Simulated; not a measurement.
# Cd3SeS2: a closer look at a trial structure, part 2 of 3

This session takes a relaxed cell of Cd3SeS2 and sets out to see whether it has a gap, which orbitals make up the states near it and how charge is shared, tighten the relaxation and compute its phonons.

DFT PBE, scalar-relativistic, plane waves, PAW. The steps go on from the part before.

### 3 Relaxing to 0.001 eV/Å, on the response runs' mesh and smearing

The input, input.yaml:

```yaml
crystal:
  lattice:
    - [4.2570224386, 0.0, 0.0]
    - [-2.1285112193, 3.6866895763, 0.0]
    - [0.0, 0.0, 20.8231222513]
  atoms:
    - { symbol: Cd, position: [0.6666666667, 0.3333333333, 0.999784715] }
    - { symbol: Cd, position: [0.6666666667, 0.3333333333, 0.3380024472] }
    - { symbol: Cd, position: [0.6666666667, 0.3333333333, 0.6617888584] }
    - { symbol: Cd, position: [0.3333333333, 0.6666666667, 0.1617888584] }
    - { symbol: Cd, position: [0.3333333333, 0.6666666667, 0.499784715] }
    - { symbol: Cd, position: [0.3333333333, 0.6666666667, 0.8380024472] }
    - { symbol: Se, position: [0.6666666667, 0.3333333333, 0.790764144] }
    - { symbol: Se, position: [0.3333333333, 0.6666666667, 0.290764144] }
    - { symbol: S, position: [0.6666666667, 0.3333333333, 0.1233557794] }
    - { symbol: S, position: [0.6666666667, 0.3333333333, 0.4613040559] }
    - { symbol: S, position: [0.3333333333, 0.6666666667, 0.6233557794] }
    - { symbol: S, position: [0.3333333333, 0.6666666667, 0.9613040559] }
basis:
  ecutwfc: 420
kpoints:
  mp_grid: { grid: [6, 6, 2] }
hamiltonian:
  xc: pbe
scf:
  occupations: { method: fixed }
output:
  forces: true
  stress: true
  eigenvalues: true
relax:
  adjacent_minimum: "off"
  f_tol: 0.001
  max_steps: 60
  cell: { stress_tol: 0.01 }
```

Launch:

```
$ dft run input.yaml --threads 1 --pin off --max-ram 2560MiB --backend cpu --events-out ev --progress --plain --runs-dir out
```

Log:

```text
Warning: RAYON_NUM_THREADS=1 ignored (pool sized by the plan → 1); use --threads N
Engine: dft, x86_64-unknown-linux-gnu
Pseudopotentials: kind: paw
Pseudopotential: Cd, paw, valence charge 20, recommended cutoff 420 eV (normal), Cd.paw
Pseudopotential: Se, paw, valence charge 16, recommended cutoff 420 eV (normal), Se.paw
Pseudopotential: S, paw, valence charge 6, recommended cutoff 420 eV (normal), S.paw
Functional definition: PBE
  parameter kappa = 0.804
  parameter beta = 0.06672455060314922
  exchange = pbe_x(kappa = kappa, mu = beta*pi^2/3)
  correlation = pbe_c(beta = beta)
Crystal: 12 atoms, lattice volume = 326.805 Å³
Basis set: ecut = 420 eV, 6351 PW (Γ), exchange–correlation on 60×60×288 points (8 copies of the dense FFT grid, shifted against one another)
Bands: 106, of which v1, the nominal top of the filled ones, is band 88 counted from 1 (87 counted from 0)
Symmetry: 12 space group operations
Space group: P63mc (ITA 186), of the structure as read, at distance tolerance 6.9e-5 Å
k-points: 14 of 72
Non-local potential: Cd, projectors of the file, l = 0: 3, l = 1: 2, l = 2: 2, l = 3: 1
Non-local potential: Se, projectors of the file, l = 0: 2, l = 1: 2, l = 2: 3, l = 3: 1
Non-local potential: S, projectors of the file, l = 0: 2, l = 1: 2, l = 2: 2
PAW form: soft (Blöchl's): semilocal exchange-correlation on the pseudo side does not see the compensation charge
PAW one-centre angular grid: Cd, 590 points (default); XC on 64 Gauss nodes
PAW one-centre angular grid: Se, 590 points (default); XC on 64 Gauss nodes
PAW one-centre angular grid: S, 110 points (default); XC on 64 Gauss nodes
Initial density: superposition of atomic densities (neutral atoms: chi_scale 0, normalization atom), corrected by the library's trained network
Initial wavefunctions: pseudopotential atomic-orbital guess
Functional: x = pbe(κ = 0.804, μ = 0.2195149727645171), c = pbe(β = 0.06672455060314922)
SCF iter   1: F=—  HF=-64080.821388 eV  |F-HF|=—  |Δ(HF+E_count)|=         —  Δρ=7.76e-4  dr2=4.83e-3  ethr=1.77e-3  ⟨swp⟩=4.9  Hψ=4391  notcnv=0  defer=214
preconditioner: auto → Resta (q_TF=auto, 2.461 Å⁻¹)  ε∞=4.5  [insulator: Δε(μ)=0.702 eV  Ē_g=11.394 eV  n_scr=82 (ndim 8)  ℏωp=21.3 eV  f_vac=0.170  ε∞_Penn≈4.5]
SCF iter   2: F=—  HF=-64080.825094 eV  |F-HF|=—  |Δ(HF+E_count)|=   3.71e-3  Δρ=3.89e-4  dr2=1.00e-3  ethr=2.74e-6  ⟨swp⟩=2.0  Hψ=2492  notcnv=0  defer=224
SCF iter   3: F=—  HF=-64080.825159 eV  |F-HF|=—  |Δ(HF+E_count)|=   6.47e-5  Δρ=1.42e-4  dr2=1.05e-4  ethr=5.71e-7  ⟨swp⟩=2.0  Hψ=2243  notcnv=0  defer=224
SCF iter   4: F=—  HF=-64080.825198 eV  |F-HF|=—  |Δ(HF+E_count)|=   3.90e-5  Δρ=6.73e-5  dr2=2.33e-5  ethr=5.98e-8  ⟨swp⟩=2.1  Hψ=2102  notcnv=0  defer=168
SCF iter   5: F=—  HF=-64080.824636 eV  |F-HF|=—  |Δ(HF+E_count)|=   5.62e-4  Δρ=1.99e-5  dr2=2.03e-6  ethr=1.33e-8  ⟨swp⟩=2.0  Hψ=2077  notcnv=0  defer=163
SCF iter   6: F=—  HF=-64080.824638 eV  |F-HF|=—  |Δ(HF+E_count)|=   1.28e-6  Δρ=8.81e-6  dr2=2.80e-7  ethr=1.15e-9  ⟨swp⟩=2.0  Hψ=2217  notcnv=0  defer=163
SCF iter   7: F=-64080.824638 eV  HF=-64080.824638 eV  |F-HF|=5.27e-8  |Δ(HF+E_count)|=   3.34e-7  Δρ=3.71e-6  dr2=6.03e-8  ethr=5.68e-11  ⟨swp⟩=11.1  Hψ=7545  notcnv=0
SCF 1 converged in 7 iterations: F = -64080.824638 eV  dr2 = 6.03e-8
relax step   1: F+E_penalty+E_count = -64080.82463804 eV  Δ(F+E_penalty+E_count) = +0.000e0 eV  max|allowed force component| = 3.341e-3 eV/Å  Δτ_max = 0.0000 Å  P = +0.001 GPa  Ω = 326.805 Å³  (7 SCF iters, dr2 threshold 1.00e-7 eV, accepted)
Crystal: 12 atoms, lattice volume = 326.812 Å³
Initial density: handed on by an earlier stage of this run
Initial wavefunctions: those handed on with the density
iter 1 solved again at ethr=3.54e-10 eV; its pass at ethr=3.10e-3 eV (dr2=6.23e-7 eV) is discarded
SCF iter   1: F=—  HF=-64080.824853 eV  |F-HF|=—  |Δ(HF+E_count)|=         —  Δρ=1.74e-5  dr2=6.70e-7  ethr=3.54e-10  ⟨swp⟩=3.0  Hψ=5141  notcnv=0  defer=68
preconditioner: auto → Resta (q_TF=auto, 2.461 Å⁻¹)  ε∞=4.5  [insulator: Δε(μ)=0.730 eV  Ē_g=11.382 eV  n_scr=82 (ndim 8)  ℏωp=21.3 eV  f_vac=0.168  ε∞_Penn≈4.5]
SCF iter   2: F=—  HF=-64080.824639 eV  |F-HF|=—  |Δ(HF+E_count)|=   2.14e-4  Δρ=8.56e-6  dr2=1.61e-7  ethr=3.54e-10  ⟨swp⟩=2.0  Hψ=2225  notcnv=0  defer=68
SCF iter   3: F=—  HF=-64080.824639 eV  |F-HF|=—  |Δ(HF+E_count)|=   2.51e-8  Δρ=2.08e-6  dr2=2.11e-8  ethr=9.14e-11  ⟨swp⟩=2.0  Hψ=1931  notcnv=0  defer=68
SCF iter   4: F=—  HF=-64080.824639 eV  |F-HF|=—  |Δ(HF+E_count)|=   1.41e-8  Δρ=8.22e-7  dr2=3.51e-9  ethr=1.20e-11  ⟨swp⟩=2.3  Hψ=2066  notcnv=0  defer=68
SCF iter   5: F=-64080.824639 eV  HF=-64080.824639 eV  |F-HF|=3.64e-10  |Δ(HF+E_count)|=   2.66e-9  Δρ=3.29e-7  dr2=4.93e-10  ethr=1.00e-12  ⟨swp⟩=7.2  Hψ=6604  notcnv=0
SCF 2 converged in 5 iterations: F = -64080.824639 eV  dr2 = 4.93e-10
relax step   2: F+E_penalty+E_count = -64080.82463922 eV  Δ(F+E_penalty+E_count) = -1.180e-6 eV  max|allowed force component| = 1.168e-3 eV/Å  Δτ_max = 0.0004 Å  P = +0.000 GPa  Ω = 326.812 Å³  energy of the carried Pulay correction = -1.535e-6 eV  (5 SCF iters, dr2 threshold 6.98e-10 eV, accepted)
Crystal: 12 atoms, lattice volume = 326.813 Å³
iter 1 solved again at ethr=5.47e-11 eV; its pass at ethr=3.10e-3 eV (dr2=9.63e-8 eV) is discarded
SCF iter   1: F=—  HF=-64080.824854 eV  |F-HF|=—  |Δ(HF+E_count)|=         —  Δρ=7.69e-6  dr2=1.09e-7  ethr=5.47e-11  ⟨swp⟩=2.6  Hψ=4834  notcnv=0
SCF iter   2: F=—  HF=-64080.824639 eV  |F-HF|=—  |Δ(HF+E_count)|=   2.14e-4  Δρ=3.70e-6  dr2=2.47e-8  ethr=5.47e-11  ⟨swp⟩=2.0  Hψ=2469  notcnv=0
SCF iter   3: F=—  HF=-64080.824639 eV  |F-HF|=—  |Δ(HF+E_count)|=   1.62e-9  Δρ=8.59e-7  dr2=2.50e-9  ethr=1.40e-11  ⟨swp⟩=2.0  Hψ=1984  notcnv=0
SCF iter   4: F=—  HF=-64080.824639 eV  |F-HF|=—  |Δ(HF+E_count)|=  3.42e-10  Δρ=2.77e-7  dr2=4.18e-10  ethr=1.42e-12  ⟨swp⟩=2.1  Hψ=1651  notcnv=0
SCF iter   5: F=-64080.824639 eV  HF=-64080.824639 eV  |F-HF|=0.00e0  |Δ(HF+E_count)|=  1.53e-10  Δρ=1.18e-7  dr2=4.89e-11  ethr=1.00e-12  ⟨swp⟩=6.5  Hψ=6139  notcnv=0
SCF 3 converged in 5 iterations: F = -64080.824639 eV  dr2 = 4.89e-11
relax step   3: F+E_penalty+E_count = -64080.82463920 eV  Δ(F+E_penalty+E_count) = +1.533e-8 eV  max|allowed force component| = 1.367e-4 eV/Å  Δτ_max = 0.0002 Å  P = -0.000 GPa  Ω = 326.813 Å³  energy of the carried Pulay correction = -1.864e-6 eV  (5 SCF iters, dr2 threshold 8.52e-11 eV, accepted)
Initial wavefunctions: pseudopotential atomic-orbital guess (no wavefunctions were taken with the density)
iter 1 solved again at ethr=5.71e-8 eV; its pass at ethr=3.10e-3 eV (dr2=1.00e-4 eV) is discarded
SCF iter   1: F=—  HF=-64080.825176 eV  |F-HF|=—  |Δ(HF+E_count)|=         —  Δρ=1.56e-6  dr2=3.03e-9  ethr=5.71e-8  ⟨swp⟩=3.1  Hψ=8070  notcnv=0  defer=224
eigensolver tolerance schedule: the retry pair's looser diagonalisation over-reported the residual by 33127.91 of it (diagonalisation noise at 1.56 of the residual, at the tolerance the schedule requests for it); recorded, not acted on — ethr = c·dr2/N_el stays at c = 1.0e-1
preconditioner: auto → Resta (q_TF=auto, 2.461 Å⁻¹)  ε∞=4.5  [insulator: Δε(μ)=0.730 eV  Ē_g=11.388 eV  n_scr=82 (ndim 8)  ℏωp=21.3 eV  f_vac=0.168  ε∞_Penn≈4.5]
SCF iter   2: F=—  HF=-64080.824639 eV  |F-HF|=—  |Δ(HF+E_count)|=   5.37e-4  Δρ=7.41e-7  dr2=7.86e-10  ethr=1.72e-12  ⟨swp⟩=3.6  Hψ=3731  notcnv=0  defer=179
SCF iter   3: F=—  HF=-64080.824639 eV  |F-HF|=—  |Δ(HF+E_count)|=  2.18e-10  Δρ=4.99e-7  dr2=3.20e-10  ethr=1.00e-12  ⟨swp⟩=1.0  Hψ=1321  notcnv=0  defer=179
SCF iter   4: F=—  HF=-64080.824639 eV  |F-HF|=—  |Δ(HF+E_count)|=  1.96e-10  Δρ=2.89e-7  dr2=1.07e-10  ethr=1.00e-12  ⟨swp⟩=1.0  Hψ=1321  notcnv=0  defer=179
SCF iter   5: F=—  HF=-64080.824639 eV  |F-HF|=—  |Δ(HF+E_count)|=  8.73e-11  Δρ=8.29e-8  dr2=9.27e-12  ethr=1.00e-12  ⟨swp⟩=1.0  Hψ=1321  notcnv=0  defer=179
SCF iter   6: F=-64080.824639 eV  HF=-64080.824639 eV  |F-HF|=0.00e0  |Δ(HF+E_count)|=    0.00e0  Δρ=7.54e-9  dr2=2.11e-13  ethr=1.00e-12  ⟨swp⟩=12.1  Hψ=7899  notcnv=0
SCF 4 converged in 6 iterations: F = -64080.824639 eV  dr2 = 2.11e-13
relax step   4: F+E_penalty+E_count = -64080.82463920 eV  Δ(F+E_penalty+E_count) = -1.455e-11 eV  max|allowed force component| = 1.369e-4 eV/Å  Δτ_max = 0.0000 Å  P = -0.000 GPa  Ω = 326.813 Å³  stress off target by 6.70e-4 GPa  SCF on the basis re-selected at this cell (its energy is not comparable with the rows above)  (6 SCF iters)
basis re-selected at this cell: Δ(F+E_penalty+E_count) = -1.455e-11 eV, ΔP = -0.000 GPa vs the last step (what re-selecting the basis moved, of the pressure what is left beyond the Pulay correction that the steps carried, after the strain that the cell walked since its last selection, with what the two solves' SCF thresholds leave and, on support functions, any second-order correction that the steps lacked; it is no measure of the basis error at this ecutwfc). This SCF's stress stands 6.70e-4 GPa from its target on what of the cell is left free (relax.cell.stress_tol is 1.00e-2 GPa) and its largest allowed force component is 1.37e-4 eV/Å (relax.f_tol is 1.00e-3 eV/Å): within both
SCF converged after 6 iterations
Free energy (F): -64080.824639 eV
Harris-Foulkes:  -64080.824639 eV  (|F-HF|=0.00e0)
Internal energy: -64080.824639 eV  (E = F + TS)
E sigma→0 (E₀):  -64080.824639 eV
Fermi energy:    6.590771 eV
--- Per-component energies (eV) ---
  E_band       = -3907.223451
  E_kinetic    = 3688.925287
  E_local      = -30125.729914  (includes V_loc(G=0)·N_el)
  E_nonlocal   = -875.562629
  E_hartree    = 14051.354753
  E_xc         = -1654.600812
  E_vxc        = -1872.099978  (∫ρ·V_xc dr)
  E_paw        = -30725.391395  (= ΣΔE_a)
  E_vpaw       = -2825.464558  (= ΣTr[D̂ρ^β])
  E_aug_tail   = -0.001140  (compensation charges beyond the density's cutoff)
  E_ewald      = -18439.818790
  E_smearing   = -0.000000  (= −TS)
  E_closure    = -0.000000  (closes the sum)
  Σ components = -64080.824639   (vs F -64080.824639, Δ=0.00e0)
--- Forces (eV/Å), atoms counted from 1 ---
  atom   1  Cd     0.00000000     0.00000000    -0.00013700
  atom   2  Cd     0.00000000     0.00000000    -0.00008530
  atom   3  Cd     0.00000000     0.00000000     0.00012727
  atom   4  Cd     0.00000000    -0.00000000     0.00012727
  atom   5  Cd     0.00000000    -0.00000000    -0.00013700
  atom   6  Cd    -0.00000000    -0.00000000    -0.00008530
  atom   7  Se     0.00000000     0.00000000    -0.00000459
  atom   8  Se    -0.00000000    -0.00000000    -0.00000459
  atom   9  S      0.00000000     0.00000000     0.00004993
  atom  10  S      0.00000000     0.00000000     0.00004908
  atom  11  S      0.00000000    -0.00000000     0.00004993
  atom  12  S      0.00000000    -0.00000000     0.00004908
  max |Σ_I F_I| component: 1.22e-6 eV/Å
--- Stress (GPa, compression-positive) ---
       -0.000019       0.000000       0.000000
       -0.000000      -0.000019       0.000000
        0.000000       0.000000      -0.000670
  P = ⅓ Tr σ = -0.0002 GPa (-0.002 kbar)
--- Band table (eV; the first three rows and the last of 14) ---
  k-point 0: bands = ["-94.9395", "-94.9395", "-94.9350", "-94.9350", "-94.8454", "-94.8454", "-56.0194", "-56.0194", "-56.0066", "-56.0066", "-56.0064", "-56.0064", "-56.0064", "-56.0064", "-56.0056", "-56.0056", "-56.0056", "-56.0056", "-55.9196", "-55.9196", "-55.9196", "-55.9196", "-55.9070", "-55.9070", "-39.8624", "-39.8624", "-39.8571", "-39.8571", "-39.8571", "-39.8571", "-39.8454", "-39.8454", "-39.8454", "-39.8454", "-5.7315", "-5.6489", "-5.6254", "-5.4673", "-5.4321", "-5.3581", "-1.2163", "-1.2163", "-1.2146", "-1.2146", "-1.1991", "-1.1832", "-1.1832", "-1.1786", "-1.1786", "-1.1454", "-1.0847", "-1.0728", "-1.0728", "-1.0697", "-1.0697", "-0.8733", "-0.8733", "-0.8654", "-0.8654", "-0.8344", "-0.8344", "-0.8305", "-0.8252", "-0.8252", "-0.7823", "-0.7579", "-0.7579", "-0.7568", "-0.7568", "-0.5058", "2.3301", "3.1321", "3.2350", "4.8205", "4.9502", "5.6354", "5.6354", "5.6954", "5.6954", "5.9436", "5.9436", "6.0484", "6.0484", "6.3558", "6.5448", "6.5448", "6.5908", "6.5908", "7.3203", "8.5337", "8.5918", "8.9270", "9.0411", "9.2300", "12.1747", "12.5499", "12.6779", "12.6779", "12.7691", "12.7691", "12.7705", "12.8846", "12.8846", "13.0517", "13.1043", "13.2763"]
  k-point 1: bands = ["-94.9395", "-94.9395", "-94.9350", "-94.9350", "-94.8454", "-94.8454", "-56.0194", "-56.0194", "-56.0066", "-56.0066", "-56.0064", "-56.0064", "-56.0064", "-56.0064", "-56.0056", "-56.0056", "-56.0056", "-56.0056", "-55.9196", "-55.9196", "-55.9196", "-55.9196", "-55.9070", "-55.9070", "-39.8624", "-39.8624", "-39.8571", "-39.8571", "-39.8571", "-39.8571", "-39.8454", "-39.8454", "-39.8454", "-39.8454", "-5.7066", "-5.7066", "-5.5436", "-5.5436", "-5.3815", "-5.3815", "-1.2155", "-1.2155", "-1.2155", "-1.2155", "-1.1824", "-1.1824", "-1.1808", "-1.1808", "-1.1808", "-1.1808", "-1.0712", "-1.0712", "-1.0712", "-1.0712", "-0.9893", "-0.9893", "-0.8698", "-0.8698", "-0.8698", "-0.8698", "-0.8294", "-0.8294", "-0.8294", "-0.8294", "-0.7574", "-0.7574", "-0.7574", "-0.7574", "-0.6033", "-0.6033", "2.5702", "2.5702", "3.9935", "3.9935", "5.6614", "5.6614", "5.6614", "5.6614", "5.7753", "5.7753", "5.9986", "5.9986", "5.9986", "5.9986", "6.5691", "6.5691", "6.5691", "6.5691", "7.8660", "7.8660", "8.8732", "8.8732", "9.1597", "9.1597", "12.3421", "12.3421", "12.7058", "12.7058", "12.7058", "12.7058", "12.8005", "12.8005", "13.0456", "13.0456", "13.0456", "13.0456"]
  k-point 2: bands = ["-94.9395", "-94.9395", "-94.9350", "-94.9350", "-94.8454", "-94.8454", "-56.0194", "-56.0194", "-56.0066", "-56.0066", "-56.0064", "-56.0064", "-56.0064", "-56.0064", "-56.0057", "-56.0057", "-56.0056", "-56.0056", "-55.9197", "-55.9197", "-55.9197", "-55.9197", "-55.9070", "-55.9070", "-39.8624", "-39.8624", "-39.8572", "-39.8572", "-39.8571", "-39.8571", "-39.8454", "-39.8454", "-39.8454", "-39.8454", "-5.6499", "-5.5764", "-5.5550", "-5.4167", "-5.3861", "-5.3226", "-1.1839", "-1.1825", "-1.1785", "-1.1781", "-1.1510", "-1.1467", "-1.1436", "-1.1375", "-1.1359", "-1.1005", "-1.0530", "-1.0383", "-1.0343", "-1.0316", "-1.0188", "-0.9012", "-0.8893", "-0.8714", "-0.8643", "-0.8635", "-0.8410", "-0.8312", "-0.8218", "-0.8149", "-0.7775", "-0.7550", "-0.7526", "-0.7141", "-0.6700", "-0.4548", "2.4915", "3.1669", "3.2353", "4.4041", "4.4290", "4.8140", "4.9894", "5.0573", "5.3587", "5.4068", "5.4363", "5.7012", "5.7447", "5.8472", "5.9020", "6.1838", "6.3145", "6.3862", "8.4922", "9.2144", "9.2410", "9.7255", "9.8841", "10.0857", "11.8599", "11.9041", "12.0099", "12.0776", "12.1632", "12.8800", "12.9862", "13.0268", "13.1244", "13.1996", "13.2877", "13.5577"]
  k-point 13: bands = ["-94.9395", "-94.9395", "-94.9350", "-94.9350", "-94.8454", "-94.8454", "-56.0194", "-56.0194", "-56.0066", "-56.0066", "-56.0066", "-56.0066", "-56.0066", "-56.0066", "-56.0058", "-56.0058", "-56.0058", "-56.0058", "-55.9198", "-55.9198", "-55.9198", "-55.9198", "-55.9069", "-55.9069", "-39.8624", "-39.8624", "-39.8572", "-39.8572", "-39.8571", "-39.8571", "-39.8454", "-39.8454", "-39.8453", "-39.8453", "-5.2888", "-5.2888", "-5.2802", "-5.2802", "-5.2607", "-5.2607", "-1.1302", "-1.1302", "-1.0610", "-1.0610", "-1.0298", "-1.0298", "-1.0297", "-1.0297", "-0.9901", "-0.9901", "-0.9458", "-0.9458", "-0.8838", "-0.8838", "-0.8713", "-0.8713", "-0.8642", "-0.8642", "-0.8412", "-0.8412", "-0.8069", "-0.8069", "-0.7779", "-0.7779", "-0.3960", "-0.3960", "-0.3815", "-0.3815", "-0.3724", "-0.3724", "2.5856", "2.5856", "2.7529", "2.7529", "2.9135", "2.9135", "3.6387", "3.6387", "4.1957", "4.1957", "4.8292", "4.8292", "4.8381", "4.8381", "4.9301", "4.9301", "5.4280", "5.4280", "10.4906", "10.4906", "10.9222", "10.9222", "11.1386", "11.1386", "11.2037", "11.2037", "12.4074", "12.4074", "12.5927", "12.5927", "13.0398", "13.0398", "13.3556", "13.3556", "13.5315", "13.5315"]
--- Relaxed structure (3 steps of the walk, 3 accepted, 1 SCFs on fresh bases) ---
  F+E_penalty+E_count = -64080.82463920 eV   max|allowed force component| = 1.369e-4 eV/Å   (the final SCF, on the basis selected at the relaxed cell)
  cell:  # Å, volume = 326.8135 Å³
    - [4.257039959987876, 0.0, 1.4196435911608356e-20]
    - [-2.128519979993938, 3.686704750274991, -7.098217955803078e-21]
    - [6.944152275074172e-20, 1.2420781844476453e-32, 20.823506420228565]
  atoms:
    - { symbol: Cd, position: [0.6666666666666666, 0.33333333333333337, 0.9997816874238409] }
    - { symbol: Cd, position: [0.6666666666666666, 0.33333333333333337, 0.3379893439349618] }
    - { symbol: Cd, position: [0.6666666666666666, 0.33333333333333337, 0.661775036438653] }
    - { symbol: Cd, position: [0.33333333333333337, 0.6666666666666667, 0.16177503643865299] }
    - { symbol: Cd, position: [0.33333333333333337, 0.6666666666666667, 0.49978168742384105] }
    - { symbol: Cd, position: [0.33333333333333337, 0.6666666666666667, 0.8379893439349617] }
    - { symbol: Se, position: [0.6666666666666666, 0.33333333333333337, 0.7907684530595961] }
    - { symbol: Se, position: [0.33333333333333337, 0.6666666666666667, 0.29076845305959603] }
    - { symbol: S, position: [0.6666666666666666, 0.33333333333333337, 0.12337717321168232] }
    - { symbol: S, position: [0.6666666666666666, 0.33333333333333337, 0.46130830583126575] }
    - { symbol: S, position: [0.33333333333333337, 0.6666666666666667, 0.6233771732116823] }
    - { symbol: S, position: [0.33333333333333337, 0.6666666666666667, 0.9613083058312658] }
```

Run time: 68 s. Hardware: 1 thread of AMD EPYC 9R45 (Zen 5), shared host; peak memory 0.78 GiB.

Step by step:

| step | E - E(step 1) (eV/cell) | largest force component (eV/Å) | pressure (GPa) | volume (Å³) |
| --- | --- | --- | --- | --- |
| 1 | 0.0000 | 0.0033 | 0.00 | 326.80 |
| 2 | 0.0000 | 0.0012 | 0.00 | 326.81 |
| 3 | 0.0000 | 0.0001 | 0.00 | 326.81 |
| 4 | 0.0000 | 0.0001 | 0.00 | 326.81 |

Step 1 is the start. Step 4 repeats the geometry before it on a plane-wave basis chosen anew for that cell, so its energy need not be comparable with the rows above.

|  | before | after | change |
| --- | --- | --- | --- |
| a (Å) | 4.257 | 4.257 | 0.0 % |
| b (Å) | 4.257 | 4.257 | 0.0 % |
| c (Å) | 20.823 | 20.824 | 0.0 % |
| volume (Å³/atom) | 27.23 | 27.23 | 0.0 % |
| shortest distance (Å) | 2.568 | 2.568 | 0.0 % |
| space group (0.01 Å) | P6_3mc | P6_3mc | same |

The run keeps the 12 symmetry operations of the start, so it could not have lowered the symmetry.

[end of part 2 of 3]
